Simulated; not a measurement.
# SnGeSe2: the cost of one run

Program: an electronic-structure code. Level of theory: DFT PBE, scalar-relativistic, plane waves, PAW. These are calculated values, not measurements.

**1. Starting point**

Symmetry: Pmc2_1, No. 26, orthorhombic system. Conventional cell: a = 3.960 Å, b = 4.677 Å, c = 11.371 Å, α = 90.00°, β = 90.00°, γ = 90.00°. Sn (site symmetry m) is surrounded by 3 Se at 2.75 to 2.80 Å. Around Ge (site symmetry m) lie 3 Se at 2.54 to 2.60 Å. Around Se (site symmetry m) lie 1 Ge at 2.54 Å and 2 Sn at 2.75 Å. Around Se (site symmetry m) lie 2 Ge at 2.60 Å and 1 Sn at 2.80 Å.

As a file:

```cif
data_structure
_symmetry_space_group_name_H-M 'P 1'
_symmetry_Int_Tables_number 1
_cell_length_a 3.9596
_cell_length_b 4.6770
_cell_length_c 11.3708
_cell_angle_alpha 90.000
_cell_angle_beta 90.000
_cell_angle_gamma 90.000
_cell_volume 210.58
loop_
_atom_site_label
_atom_site_type_symbol
_atom_site_fract_x
_atom_site_fract_y
_atom_site_fract_z
_atom_site_occupancy
Sn1 Sn 0.50000 0.36605 0.38335 1
Sn2 Sn 0.50000 0.63395 0.88335 1
Ge1 Ge 0.00000 0.12293 0.62746 1
Ge2 Ge 0.00000 0.87707 0.12746 1
Se1 Se 0.00000 0.23593 0.84558 1
Se2 Se 0.00000 0.76407 0.34558 1
Se3 Se 0.50000 0.23363 0.14361 1
Se4 Se 0.50000 0.76637 0.64361 1
```

The start is a polymorph listed in a database, not an invented cell.

**2. A first look at the guess**

input.yaml

```yaml
crystal:
  lattice:
    - [3.9596343, 0.0, 0.0]
    - [0.0, 4.67704201, 0.0]
    - [0.0, 0.0, 11.37081718]
  atoms:
    - { symbol: Sn, position: [0.5, 0.36605252, 0.3833538] }
    - { symbol: Sn, position: [0.5, 0.63394748, 0.8833538] }
    - { symbol: Ge, position: [0.0, 0.1229331, 0.62746018] }
    - { symbol: Ge, position: [0.0, 0.8770669, 0.12746018] }
    - { symbol: Se, position: [0.0, 0.23592636, 0.84557652] }
    - { symbol: Se, position: [0.0, 0.76407364, 0.34557652] }
    - { symbol: Se, position: [0.5, 0.23363337, 0.14360951] }
    - { symbol: Se, position: [0.5, 0.76636663, 0.64360951] }
basis:
  ecutwfc: 420
kpoints:
  mp_grid: { grid: [4, 4, 2] }
hamiltonian:
  xc: pbe
scf:
  occupations: { method: gaussian, width: 0.1 }
  lower_state_search: "off"
output:
  forces: true
  stress: true
  eigenvalues: true
```

On the command line:

```bash
$ dft run input.yaml --threads 1 --pin off --max-ram 2560MiB --backend cpu --events-out ev --progress --plain --runs-dir out
```

Q: Estimate wall time and peak memory on 1 thread of Arm Neoverse V2, shared host.

About 17 s, with a peak of 0.52 GiB.
